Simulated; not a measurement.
# BaS2: the cost of one run

Program: an electronic-structure code. Level of theory: DFT PBE, scalar-relativistic, plane waves, PAW. These are calculated values, not measurements.

## Step 1: Starting point

Symmetry: Fd-3m, No. 227, cubic system. The conventional cell has a = 8.882 Å, b = 8.882 Å, c = 8.882 Å, α = 90.00°, β = 90.00°, γ = 90.00°. Around Ba (site symmetry -43m) lie 12 S at 3.68 Å and 4 Ba at 3.85 Å. Around S (site symmetry -3m) lie 6 S at 3.14 Å and 6 Ba at 3.68 Å.

Structure file:

```
CELL_PARAMETERS angstrom
0.00000 4.44102 4.44102
4.44102 0.00000 4.44102
4.44102 4.44102 0.00000
ATOMIC_POSITIONS crystal
Ba 0.00000 0.00000 0.00000
Ba 0.25000 0.25000 0.25000
S 0.62500 0.62500 0.62500
S 0.12500 0.62500 0.62500
S 0.62500 0.62500 0.12500
S 0.62500 0.12500 0.62500
```

This is candidate A: cubic Laves (C15) type (Fd-3m, No. 227).

(A quick probe on a coarse mesh, which set the mesh and smearing, is not shown.)

## Step 3: A loose first relaxation (candidate A)

input.yaml reads:

```yaml
crystal:
  lattice:
    - [0.0, 4.4410244395, 4.4410244395]
    - [4.4410244395, 0.0, 4.4410244395]
    - [4.4410244395, 4.4410244395, 0.0]
  atoms:
    - { symbol: Ba, position: [0.0, 0.0, 0.0] }
    - { symbol: Ba, position: [0.25, 0.25, 0.25] }
    - { symbol: S, position: [0.625, 0.625, 0.625] }
    - { symbol: S, position: [0.125, 0.625, 0.625] }
    - { symbol: S, position: [0.625, 0.625, 0.125] }
    - { symbol: S, position: [0.625, 0.125, 0.625] }
basis:
  ecutwfc: 420
kpoints:
  mp_grid: { grid: [4, 4, 4] }
hamiltonian:
  xc: pbe
scf:
  occupations: { method: gaussian, width: 0.1 }
  lower_state_search: "off"
output:
  forces: true
  stress: true
  eigenvalues: true
relax:
  adjacent_minimum: "off"
  f_tol: 0.04
  max_steps: 70
  cell: { stress_tol: 0.4 }
```

Launch:

```console
$ dft run input.yaml --threads 1 --pin off --max-ram 2560MiB --backend cpu --events-out ev --progress --plain --runs-dir out
```

**Question.** How long does this run take on 1 thread of Intel Xeon Platinum 8259CL at 2.50GHz (Skylake/Cascade Lake), shared host, and how much memory does it need?

About 33 s, with a peak of 0.48 GiB.
